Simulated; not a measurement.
# Ga4As3N: one candidate of a structure search, part 3 of 3

Aim: relax a trial structure of Ga4As3N and see where it ends.

DFT PBE, scalar-relativistic, plane waves, PAW. The steps go on from the part before.

### Step 4. Final relaxation

The end of the coarse run is made exact in the group found at a tolerance of 0.06 Å and reduced to its primitive cell.

input.yaml

```yaml
crystal:
  lattice:
    - [5.1866443028, 0.0, 0.0]
    - [0.0, 5.1866443028, 0.0]
    - [0.0, 0.0, 5.1866443028]
  atoms:
    - { symbol: Ga, position: [0.0, 0.5, 0.5] }
    - { symbol: Ga, position: [0.5, 0.5, 0.0] }
    - { symbol: Ga, position: [0.0, 0.0, 0.0] }
    - { symbol: Ga, position: [0.5, 0.0, 0.5] }
    - { symbol: As, position: [0.5, 0.0, 0.0] }
    - { symbol: As, position: [0.0, 0.0, 0.5] }
    - { symbol: As, position: [0.0, 0.5, 0.0] }
    - { symbol: "N", position: [0.5, 0.5, 0.5] }
basis:
  ecutwfc: 420
kpoints:
  mp_grid: { grid: [8, 8, 8] }
hamiltonian:
  xc: pbe
scf:
  occupations: { method: gaussian, width: 0.1 }
output:
  forces: true
  stress: true
  eigenvalues: true
  write_density: true
  write_potential: true
  elf: true
  volumetric_format: npy
relax:
  adjacent_minimum: "off"
  f_tol: 0.01
  max_steps: 80
  cell: { stress_tol: 0.05 }
```

On the command line:

```console
$ dft run input.yaml --threads 1 --pin off --max-ram 2560MiB --backend cpu --events-out ev --progress --plain --runs-dir out
```

The program printed:

```text
Warning: RAYON_NUM_THREADS=1 ignored (pool sized by the plan → 1); use --threads N
Engine: dft, x86_64-unknown-linux-gnu
Pseudopotentials: kind: paw
Pseudopotential: Ga, paw, valence charge 13, recommended cutoff 420 eV (normal), Ga.paw
Pseudopotential: As, paw, valence charge 15, recommended cutoff 420 eV (normal), As.paw
Pseudopotential: N, paw, valence charge 5, recommended cutoff 420 eV (normal), N.paw
Functional definition: PBE
  parameter kappa = 0.804
  parameter beta = 0.06672455060314922
  exchange = pbe_x(kappa = kappa, mu = beta*pi^2/3)
  correlation = pbe_c(beta = beta)
Crystal: 8 atoms, lattice volume = 139.527 Å³
Basis set: ecut = 420 eV, 2777 PW (Γ), exchange–correlation on 72×72×72 points (8 copies of the dense FFT grid, shifted against one another)
Bands: 62, of which v1, the nominal top of the filled ones, is band 51 counted from 1 (50 counted from 0)
Symmetry: 48 space group operations
Space group: Pm-3m (ITA 221), of the structure as read, at distance tolerance 5.2e-5 Å
k-points: 35 of 512
Non-local potential: Ga, projectors of the file, l = 0: 2, l = 1: 2, l = 2: 3, l = 3: 1
Non-local potential: As, projectors of the file, l = 0: 2, l = 1: 2, l = 2: 3, l = 3: 1
Non-local potential: N, projectors of the file, l = 0: 2, l = 1: 2, l = 2: 1
PAW form: soft (Blöchl's): semilocal exchange-correlation on the pseudo side does not see the compensation charge
PAW one-centre angular grid: Ga, 590 points (default); XC on 64 Gauss nodes
PAW one-centre angular grid: As, 590 points (default); XC on 64 Gauss nodes
PAW one-centre angular grid: N, 110 points (default); XC on 64 Gauss nodes
Initial density: superposition of atomic densities (neutral atoms: chi_scale 0, normalization atom), corrected by the library's trained network
Initial wavefunctions: pseudopotential atomic-orbital guess
Functional: x = pbe(κ = 0.804, μ = 0.2195149727645171), c = pbe(β = 0.06672455060314922)
SCF iter   1: F=—  HF=-30081.976132 eV  |F-HF|=—  |Δ(HF+E_count)|=         —  Δρ=5.27e-3  dr2=1.03e-1  ethr=1.77e-3  ⟨swp⟩=6.0  Hψ=7736  notcnv=0  defer=16
preconditioner: auto → Kerker (q_TF=auto, 2.589 Å⁻¹)  [metal: Δε(μ)=0.018 eV  Ē_g=14.525 eV  σ=0.100 eV  W_gap=0.10  n_scr=32 (ndim 8)  ℏωp=26.7 eV  f_vac=0.000  D(μ)=5.32/eV (n_scr^D=32)]
SCF iter   2: F=—  HF=-30081.965534 eV  |F-HF|=—  |Δ(HF+E_count)|=   1.06e-2  Δρ=2.95e-3  dr2=3.51e-2  ethr=1.01e-4  ⟨swp⟩=1.0  Hψ=2520  notcnv=0  defer=18
SCF iter   3: F=—  HF=-30081.962579 eV  |F-HF|=—  |Δ(HF+E_count)|=   2.96e-3  Δρ=1.19e-3  dr2=3.15e-3  ethr=3.44e-5  ⟨swp⟩=2.0  Hψ=3075  notcnv=0  defer=18
SCF iter   4: F=—  HF=-30081.960830 eV  |F-HF|=—  |Δ(HF+E_count)|=   1.75e-3  Δρ=5.51e-4  dr2=7.76e-4  ethr=3.09e-6  ⟨swp⟩=2.0  Hψ=3179  notcnv=0  defer=18
SCF iter   5: F=—  HF=-30081.960654 eV  |F-HF|=—  |Δ(HF+E_count)|=   1.76e-4  Δρ=1.99e-4  dr2=7.26e-5  ethr=7.60e-7  ⟨swp⟩=2.1  Hψ=3158  notcnv=0  defer=18
SCF iter   6: F=—  HF=-30081.960614 eV  |F-HF|=—  |Δ(HF+E_count)|=   4.02e-5  Δρ=8.37e-5  dr2=7.56e-6  ethr=7.12e-8  ⟨swp⟩=2.0  Hψ=3798  notcnv=0  defer=18
SCF iter   7: F=—  HF=-30081.960612 eV  |F-HF|=—  |Δ(HF+E_count)|=   2.30e-6  Δρ=4.43e-5  dr2=2.21e-6  ethr=7.41e-9  ⟨swp⟩=2.0  Hψ=3777  notcnv=0  defer=18
SCF iter   8: F=—  HF=-30081.960612 eV  |F-HF|=—  |Δ(HF+E_count)|=   4.53e-8  Δρ=1.18e-5  dr2=1.70e-7  ethr=2.17e-9  ⟨swp⟩=2.0  Hψ=3263  notcnv=0  defer=18
SCF iter   9: F=-30081.960612 eV  HF=-30081.960612 eV  |F-HF|=2.14e-9  |Δ(HF+E_count)|=   1.44e-7  Δρ=4.66e-6  dr2=3.20e-8  ethr=9.80e-11  ⟨swp⟩=12.2  Hψ=14566  notcnv=0
SCF 1 converged in 9 iterations: F = -30081.960612 eV  dr2 = 3.20e-8
relax step   1: F+E_penalty+E_count = -30081.96061182 eV  Δ(F+E_penalty+E_count) = +0.000e0 eV  max|allowed force component| = 2.800e-29 eV/Å  Δτ_max = 0.0000 Å  P = +0.369 GPa  Ω = 139.527 Å³  (9 SCF iters, dr2 threshold 1.00e-7 eV, accepted)
Crystal: 8 atoms, lattice volume = 140.209 Å³
Initial density: handed on by an earlier stage of this run
Initial wavefunctions: those handed on with the density
iter 1 solved again at ethr=5.90e-8 eV; its pass at ethr=3.10e-3 eV (dr2=6.02e-5 eV) is discarded
SCF iter   1: F=—  HF=-30081.960889 eV  |F-HF|=—  |Δ(HF+E_count)|=         —  Δρ=1.88e-4  dr2=5.07e-5  ethr=5.90e-8  ⟨swp⟩=2.1  Hψ=8873  notcnv=0
preconditioner: auto → Kerker (q_TF=auto, 2.587 Å⁻¹)  [metal: Δε(μ)=0.013 eV  Ē_g=14.474 eV  σ=0.100 eV  W_gap=0.07  n_scr=32 (ndim 8)  ℏωp=26.6 eV  f_vac=0.000  D(μ)=5.79/eV (n_scr^D=56)]
SCF iter   2: F=—  HF=-30081.960864 eV  |F-HF|=—  |Δ(HF+E_count)|=   2.54e-5  Δρ=1.18e-4  dr2=2.30e-5  ethr=4.97e-8  ⟨swp⟩=1.0  Hψ=2170  notcnv=0
SCF iter   3: F=—  HF=-30081.960864 eV  |F-HF|=—  |Δ(HF+E_count)|=   8.45e-8  Δρ=2.57e-5  dr2=2.17e-6  ethr=2.25e-8  ⟨swp⟩=2.0  Hψ=2688  notcnv=0
SCF iter   4: F=—  HF=-30081.960863 eV  |F-HF|=—  |Δ(HF+E_count)|=   2.64e-7  Δρ=1.42e-5  dr2=5.00e-7  ethr=2.13e-9  ⟨swp⟩=2.0  Hψ=3936  notcnv=0
iter 5 did not close the SCF: its close was put off for the readings that it lacked (scf_convergence_deferred on its scf_iter line)
SCF iter   5: F=-30081.960863 eV  HF=-30081.960863 eV  |F-HF|=3.88e-8  |Δ(HF+E_count)|=   3.38e-8  Δρ=4.90e-6  dr2=4.70e-8  ethr=4.90e-10  ⟨swp⟩=2.0  Hψ=3430  notcnv=0
SCF iter   6: F=-30081.960863 eV  HF=-30081.960863 eV  |F-HF|=2.59e-9  |Δ(HF+E_count)|=   7.33e-9  Δρ=2.76e-6  dr2=1.18e-8  ethr=4.61e-11  ⟨swp⟩=5.1  Hψ=13136  notcnv=0
SCF 2 converged in 6 iterations: F = -30081.960863 eV  dr2 = 1.18e-8
relax step   2: F+E_penalty+E_count = -30081.96086336 eV  Δ(F+E_penalty+E_count) = -2.515e-4 eV  max|allowed force component| = 4.878e-29 eV/Å  Δτ_max = 0.0000 Å  P = -0.028 GPa  Ω = 140.209 Å³  energy of the carried Pulay correction = -4.689e-4 eV  (6 SCF iters, dr2 threshold 3.40e-7 eV, accepted)
Initial wavefunctions: pseudopotential atomic-orbital guess (no wavefunctions were taken with the density)
iter 1 solved again at ethr=2.15e-7 eV; its pass at ethr=3.10e-3 eV (dr2=2.20e-4 eV) is discarded
SCF iter   1: F=—  HF=-30081.961359 eV  |F-HF|=—  |Δ(HF+E_count)|=         —  Δρ=1.24e-5  dr2=6.91e-8  ethr=2.15e-7  ⟨swp⟩=2.4  Hψ=12096  notcnv=0
eigensolver tolerance schedule: the retry pair's looser diagonalisation over-reported the residual by 3178.95 of it (diagonalisation noise at 0.28 of the residual, at the tolerance the schedule requests for it); recorded, not acted on — ethr = c·dr2/N_el stays at c = 1.0e-1
preconditioner: auto → Kerker (q_TF=auto, 2.587 Å⁻¹)  [metal: Δε(μ)=0.013 eV  Ē_g=14.475 eV  σ=0.100 eV  W_gap=0.07  n_scr=32 (ndim 8)  ℏωp=26.6 eV  f_vac=0.000  D(μ)=5.79/eV (n_scr^D=56)]
SCF iter   2: F=—  HF=-30081.961336 eV  |F-HF|=—  |Δ(HF+E_count)|=   2.31e-5  Δρ=8.06e-6  dr2=3.54e-8  ethr=6.77e-11  ⟨swp⟩=2.1  Hψ=3968  notcnv=0
SCF iter   3: F=—  HF=-30081.961336 eV  |F-HF|=—  |Δ(HF+E_count)|=   5.37e-8  Δρ=2.02e-6  dr2=3.44e-9  ethr=3.47e-11  ⟨swp⟩=2.0  Hψ=3420  notcnv=0
SCF iter   4: F=—  HF=-30081.961336 eV  |F-HF|=—  |Δ(HF+E_count)|=   1.80e-9  Δρ=7.79e-7  dr2=9.32e-10  ethr=3.37e-12  ⟨swp⟩=2.0  Hψ=3431  notcnv=0
SCF iter   5: F=—  HF=-30081.961336 eV  |F-HF|=—  |Δ(HF+E_count)|=  1.64e-10  Δρ=3.09e-7  dr2=2.56e-10  ethr=1.00e-12  ⟨swp⟩=2.0  Hψ=3415  notcnv=0
SCF iter   6: F=-30081.961336 eV  HF=-30081.961336 eV  |F-HF|=2.91e-11  |Δ(HF+E_count)|=  1.09e-11  Δρ=1.34e-7  dr2=7.51e-11  ethr=1.00e-12  ⟨swp⟩=5.8  Hψ=9617  notcnv=0
SCF 3 converged in 6 iterations: F = -30081.961336 eV  dr2 = 7.51e-11
relax step   3: F+E_penalty+E_count = -30081.96133640 eV  Δ(F+E_penalty+E_count) = -4.730e-4 eV  max|allowed force component| = 2.791e-29 eV/Å  Δτ_max = 0.0000 Å  P = -0.026 GPa  Ω = 140.209 Å³  stress off target by 2.57e-2 GPa  SCF on the basis re-selected at this cell (its energy is not comparable with the rows above)  (6 SCF iters)
basis re-selected at this cell: Δ(F+E_penalty+E_count) = -4.730e-4 eV, ΔP = +0.002 GPa vs the last step (what re-selecting the basis moved, of the pressure what is left beyond the Pulay correction that the steps carried, after the strain that the cell walked since its last selection, with what the two solves' SCF thresholds leave and, on support functions, any second-order correction that the steps lacked; it is no measure of the basis error at this ecutwfc). This SCF's stress stands 2.57e-2 GPa from its target on what of the cell is left free (relax.cell.stress_tol is 5.00e-2 GPa) and its largest allowed force component is 2.79e-29 eV/Å (relax.f_tol is 1.00e-2 eV/Å): within both
SCF converged after 6 iterations
Free energy (F): -30081.961336 eV
Harris-Foulkes:  -30081.961336 eV  (|F-HF|=2.91e-11)
Internal energy: -30081.932383 eV  (E = F + TS)
E sigma→0 (E₀):  -30081.946860 eV
Entropy (-TS):   -0.028953 eV (-3.619 meV/atom)
Fermi energy:    10.090453 eV
--- Per-component energies (eV) ---
  E_band       = -788.566910
  E_kinetic    = 892.363243
  E_local      = -12264.811511  (includes V_loc(G=0)·N_el)
  E_nonlocal   = -266.537704
  E_hartree    = 6179.820162
  E_xc         = -571.787218
  E_vxc        = -542.963380  (∫ρ·V_xc dr)
  E_paw        = -13586.562277  (= ΣΔE_a)
  E_vpaw       = -966.257856  (= ΣTr[D̂ρ^β])
  E_aug_tail   = -0.000443  (compensation charges beyond the density's cutoff)
  E_ewald      = -10464.416636
  E_smearing   = -0.028953  (= −TS)
  E_closure    = -0.000000  (closes the sum)
  Σ components = -30081.961336   (vs F -30081.961336, Δ=0.00e0)
--- Forces (eV/Å), atoms counted from 1 ---
  atom   1  Ga     0.00000000     0.00000000    -0.00000000
  atom   2  Ga     0.00000000     0.00000000     0.00000000
  atom   3  Ga     0.00000000     0.00000000     0.00000000
  atom   4  Ga     0.00000000     0.00000000     0.00000000
  atom   5  As    -0.00000000    -0.00000000    -0.00000000
  atom   6  As     0.00000000     0.00000000     0.00000000
  atom   7  As     0.00000000    -0.00000000    -0.00000000
  atom   8  N      0.00000000     0.00000000     0.00000000
  max |Σ_I F_I| component: 7.97e-29 eV/Å
--- Stress (GPa, compression-positive) ---
       -0.025713      -0.000000       0.000000
       -0.000000      -0.025713       0.000000
        0.000000       0.000000      -0.025713
  P = ⅓ Tr σ = -0.0257 GPa (-0.257 kbar)
--- Band table (eV; the first three rows and the last of 35) ---
  k-point 0: bands = ["-25.2793", "-25.2793", "-25.2788", "-25.2757", "-25.2752", "-25.2752", "-25.2682", "-25.2682", "-25.2682", "-25.2655", "-25.2655", "-25.2655", "-25.2620", "-25.2620", "-25.2620", "-4.9111", "-4.9111", "-4.7799", "-4.6566", "-4.6566", "-4.6566", "-4.6489", "-4.6489", "-4.6155", "-4.5914", "-4.5914", "-4.5914", "-4.5679", "-4.5679", "-4.5679", "-4.5537", "-4.5537", "-4.5272", "-4.5272", "-4.5272", "-3.5040", "-1.3016", "0.0912", "0.0912", "4.4996", "4.4996", "4.4996", "6.0644", "7.2576", "7.2576", "7.4537", "7.4537", "7.4537", "7.9662", "7.9662", "7.9662", "10.0634", "10.0634", "10.0634", "10.3048", "14.2426", "14.2426", "14.2426", "17.4556", "17.4556", "17.4556", "18.5372"]
  k-point 1: bands = ["-25.2792", "-25.2791", "-25.2787", "-25.2758", "-25.2753", "-25.2752", "-25.2681", "-25.2679", "-25.2679", "-25.2656", "-25.2655", "-25.2655", "-25.2622", "-25.2622", "-25.2620", "-4.9025", "-4.9000", "-4.7703", "-4.6561", "-4.6541", "-4.6541", "-4.6538", "-4.6487", "-4.6187", "-4.5919", "-4.5895", "-4.5895", "-4.5711", "-4.5711", "-4.5679", "-4.5571", "-4.5545", "-4.5301", "-4.5301", "-4.5272", "-3.4362", "-1.3412", "-0.1008", "0.1078", "4.5767", "4.5767", "4.5795", "6.0625", "6.2166", "7.1323", "7.3584", "7.3584", "7.9358", "7.9358", "8.5256", "8.7274", "9.1877", "9.9404", "9.9404", "11.4517", "14.3130", "14.5710", "14.5710", "16.9221", "17.1882", "17.1882", "18.0571"]
  k-point 2: bands = ["-25.2791", "-25.2788", "-25.2783", "-25.2761", "-25.2755", "-25.2752", "-25.2681", "-25.2673", "-25.2673", "-25.2656", "-25.2655", "-25.2655", "-25.2628", "-25.2628", "-25.2620", "-4.8807", "-4.8689", "-4.7479", "-4.6672", "-4.6548", "-4.6483", "-4.6471", "-4.6471", "-4.6276", "-4.5930", "-4.5852", "-4.5852", "-4.5785", "-4.5785", "-4.5685", "-4.5680", "-4.5564", "-4.5381", "-4.5381", "-4.5272", "-3.2302", "-1.5137", "-0.4734", "0.1503", "4.6829", "4.8006", "4.8006", "5.3529", "5.8275", "6.9711", "6.9711", "7.7907", "8.0440", "8.0440", "8.1284", "9.6215", "9.6215", "9.8312", "10.2915", "12.7460", "14.5171", "15.3737", "15.3737", "15.4728", "16.7372", "16.9803", "16.9803"]
  k-point 34: bands = ["-25.2778", "-25.2778", "-25.2778", "-25.2760", "-25.2760", "-25.2760", "-25.2667", "-25.2653", "-25.2653", "-25.2653", "-25.2651", "-25.2651", "-25.2641", "-25.2641", "-25.2641", "-4.7177", "-4.7177", "-4.6848", "-4.6848", "-4.6848", "-4.6542", "-4.6542", "-4.6542", "-4.6329", "-4.5838", "-4.5838", "-4.5838", "-4.5779", "-4.5779", "-4.5593", "-4.5593", "-4.5593", "-4.5467", "-4.5467", "-4.5467", "-2.0315", "-1.0645", "-1.0645", "-1.0645", "1.9921", "2.7052", "2.7052", "2.7052", "9.9027", "9.9027", "9.9027", "10.4800", "10.4800", "10.5681", "10.5681", "10.5681", "11.0877", "13.1910", "13.1910", "13.1910", "13.3448", "13.3448", "13.3448", "13.9521", "13.9521", "13.9521", "14.9210"]
--- Relaxed structure (2 steps of the walk, 2 accepted, 1 SCFs on fresh bases) ---
  F+E_penalty+E_count = -30081.96133640 eV   max|allowed force component| = 2.791e-29 eV/Å   (the final SCF, on the basis selected at the relaxed cell)
  cell:  # Å, volume = 140.2091 Å³
    - [5.195077976127549, -9.62964972193618e-35, -3.209883240645393e-35]
    - [-9.62964972193618e-35, 5.195077976127549, 0.0]
    - [-3.209883240645393e-35, 0.0, 5.195077976127549]
  atoms:
    - { symbol: Ga, position: [-5.69886891485858e-47, 0.49999999999999994, 0.49999999999999994] }
    - { symbol: Ga, position: [0.49999999999999994, 0.49999999999999994, -1.9699612295734528e-47] }
    - { symbol: Ga, position: [-3.4967883380614705e-46, 4.5732644260361285e-48, 1.4071582849341937e-47] }
    - { symbol: Ga, position: [0.49999999999999994, -2.3569775595948027e-47, 0.49999999999999994] }
    - { symbol: As, position: [0.49999999999999994, -2.3569775595948027e-47, 1.4071438007457887e-47] }
    - { symbol: As, position: [-2.8776321251207624e-46, -3.2012850982252904e-47, 0.49999999999999994] }
    - { symbol: As, position: [-2.708780214560688e-46, 0.49999999999999994, -1.9700215989078708e-47] }
    - { symbol: N, position: [0.49999999999999994, 0.49999999999999994, 0.49999999999999994] }
```

It took 45 s on 1 thread of Intel Xeon Platinum 8488C (Sapphire Rapids), shared host; peak memory 0.61 GiB.

The steps of the relaxation:

| step | E - E(step 1) (eV/cell) | largest force component (eV/Å) | pressure (GPa) | volume (Å³) |
| --- | --- | --- | --- | --- |
| 1 | 0.0000 | 0.0000 | 0.37 | 139.53 |
| 2 | -0.0003 | 0.0000 | -0.03 | 140.21 |
| 3 | -0.0007 | 0.0000 | -0.03 | 140.21 |

Step 1 is the start. Step 3 repeats the geometry before it on a plane-wave basis chosen anew for that cell, so its energy need not be comparable with the rows above.

|  | before | after | change |
| --- | --- | --- | --- |
| a (Å) | 5.187 | 5.195 | +0.2 % |
| b (Å) | 5.187 | 5.195 | +0.2 % |
| c (Å) | 5.187 | 5.195 | +0.2 % |
| volume (Å³/atom) | 17.44 | 17.53 | +0.5 % |
| shortest distance (Å) | 2.593 | 2.598 | +0.2 % |
| space group (0.01 Å) | Pm-3m | Pm-3m | same |

Forces and stress were held to the start's 48 operations: a distortion of lower symmetry was not tested.

Density in a lattice plane of the grid's cell (edges 5.20 and 5.20 Å, at 0.500 of the third edge), which holds Ga and As and N.

Ten even steps from ' ' (0.09 e/Å³) to '@' (52.31 e/Å³):
```
==::..                --++--                ..::
..                                              
                                                
                                                
                                                
                                                
                                                
                                                
++--                                          --
@@**..                                      ..**
++--                                          --
                                                
                                                
                                                
                                                
                                                
                                                
..                                              
==::..                --++--                ..::
**==..              ..**@@**..              ..==
```
Columns run along the first of these edges and rows up along the second, over one cell in 24 and 20 even steps from the bottom left corner. Atoms in the plane (fractional): Ga at (1.00, 0.50), Ga at (0.50, 1.00), As at (1.00, 1.00), N at (0.50, 0.50).

ELF in the same plane.

Ten even steps from '0' (0.04) to '9' (0.82):
```
224677643200000234677642
456777643211011234677765
777775432222222223457777
887653211222222211235678
766532111223332211123566
443321112356665321112334
222221124789998742112222
011222247999999974222211
000122358996469985322100
500122369983038996322100
000122358996469985322100
011222247999999974222211
222221124789998742112222
443321112356665321112334
766532111223332211123566
887653211222222211235678
777775432222222223457777
456777643211011234677765
224677643200000234677642
423688743100500134788632
```
Columns run along the first of these edges and rows up along the second, over one cell in 24 and 20 even steps from the bottom left corner. Atoms in the plane (fractional): Ga at (1.00, 0.50), Ga at (0.50, 1.00), As at (1.00, 1.00), N at (0.50, 0.50).

Both are smooth fields of the valence electrons: close to the nuclei they are not physical.

The highest ELF values outside the cores: 0.83 in the shell around N, 0.6 Å from N; 0.69 in the shell around As, 1.0 Å from As.

### Step 5. Summary of results

This closing draws on all 3 parts. Changes of volume or cell count from the first structure of part 1.

| quantity | value |
| --- | --- |
| symmetry at the end (tolerance 0.05 Å) | space group Pm-3m (No. 221) |
| conventional cell | a = 5.195 Å, b = 5.195 Å, c = 5.195 Å, α = 90.00°, β = 90.00°, γ = 90.00° |
| volume | 17.53 Å³/atom |
| energy over the elements (uncorrected; H, N, O, F and Cl as molecules) | +0.32 eV/atom |
| gap on the mesh | none (metal) |

In words: The space group Pm-3m (No. 221) is kept, and the volume per atom shrinks by 10.2 % from the first guess. With a positive formation energy it can't be a ground state. No finished test with a distortion of lower symmetry is shown, so the end may be a saddle point.
